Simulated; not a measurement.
# Ta6S: one candidate structure

Aim: relax Ta6S from this start, anti-CaB6 type (Pm-3m, No. 221), and see where it ends.

Method: DFT PBE, scalar-relativistic, plane waves, PAW.

### 1 The starting structure

The structure is cubic, space group Pm-3m (No. 221). The conventional cell has a = 4.970 Å, b = 4.970 Å, c = 4.970 Å, α = 90.00°, β = 90.00°, γ = 90.00°. Ta (site symmetry 4mm) has 5 Ta at 1.99 to 2.11 Å as nearest neighbours. S (site symmetry m-3m) is surrounded by 24 Ta at 3.65 Å.

As a file:

```cif
data_structure
_symmetry_space_group_name_H-M 'Pm-3m'
_symmetry_Int_Tables_number 221
_cell_length_a 4.9698
_cell_length_b 4.9698
_cell_length_c 4.9698
_cell_angle_alpha 90.000
_cell_angle_beta 90.000
_cell_angle_gamma 90.000
_cell_volume 122.75
loop_
_atom_site_label
_atom_site_type_symbol
_atom_site_symmetry_multiplicity
_atom_site_Wyckoff_symbol
_atom_site_fract_x
_atom_site_fract_y
_atom_site_fract_z
_atom_site_occupancy
Ta1 Ta 6 f 0.50000 0.50000 0.20000 1
S1 S 1 a 0.00000 0.00000 0.00000 1
```

### 2 A first look at the start

File input.yaml:

```yaml
crystal:
  lattice:
    - [4.9697850863, 0.0, 0.0]
    - [0.0, 4.9697850863, 0.0]
    - [0.0, 0.0, 4.9697850863]
  atoms:
    - { symbol: Ta, position: [0.5, 0.5, 0.2] }
    - { symbol: Ta, position: [0.5, 0.5, 0.8] }
    - { symbol: Ta, position: [0.2, 0.5, 0.5] }
    - { symbol: Ta, position: [0.8, 0.5, 0.5] }
    - { symbol: Ta, position: [0.5, 0.2, 0.5] }
    - { symbol: Ta, position: [0.5, 0.8, 0.5] }
    - { symbol: S, position: [0.0, 0.0, 0.0] }
basis:
  ecutwfc: 420
kpoints:
  mp_grid: { grid: [4, 4, 4] }
hamiltonian:
  xc: pbe
scf:
  occupations: { method: gaussian, width: 0.1 }
  lower_state_search: "off"
output:
  forces: true
  stress: true
  eigenvalues: true
```

Launch:

```
dft run input.yaml --threads 1 --pin off --max-ram 2560MiB --backend cpu --events-out ev --progress --plain --runs-dir out
```

Standard output (excerpt; [...] marks lines left out):

```text
[...]
SCF converged after 7 iterations
Free energy (F): -60434.616362 eV
[...]
E sigma→0 (E₀):  -60434.596850 eV
Entropy (-TS):   -0.039025 eV (-5.575 meV/atom)
Fermi energy:    17.092659 eV
[...]
--- Forces (eV/Å), atoms counted from 1 ---
  atom   1  Ta     0.00000000     0.00000000   -21.99230980
  atom   2  Ta     0.00000000    -0.00000000    21.99230980
  atom   3  Ta   -21.99230980     0.00000000    -0.00000000
  atom   4  Ta    21.99230980    -0.00000000    -0.00000000
  atom   5  Ta    -0.00000000   -21.99230980     0.00000000
  atom   6  Ta     0.00000000    21.99230980     0.00000000
  atom   7  S      0.00000000     0.00000000    -0.00000000
[...]
--- Stress (GPa, compression-positive) ---
      180.436899       0.000000       0.000000
       -0.000000     180.436899       0.000000
        0.000000       0.000000     180.436899
  P = ⅓ Tr σ = 180.4369 GPa (1804.369 kbar)
--- Band table (eV; the first three rows and the last of 10) ---
[...]
```

Run time: 7.4 s. Hardware: 1 thread of an x86-64 CPU, shared host; peak memory 0.4 GiB.

Read-out: pressure 180.4 GPa, largest force 21.99 eV/Å, gap on this mesh none (metal). Stress or forces are large, so a loose relaxation on a coarse mesh comes first.

[end of part 1 of 3]
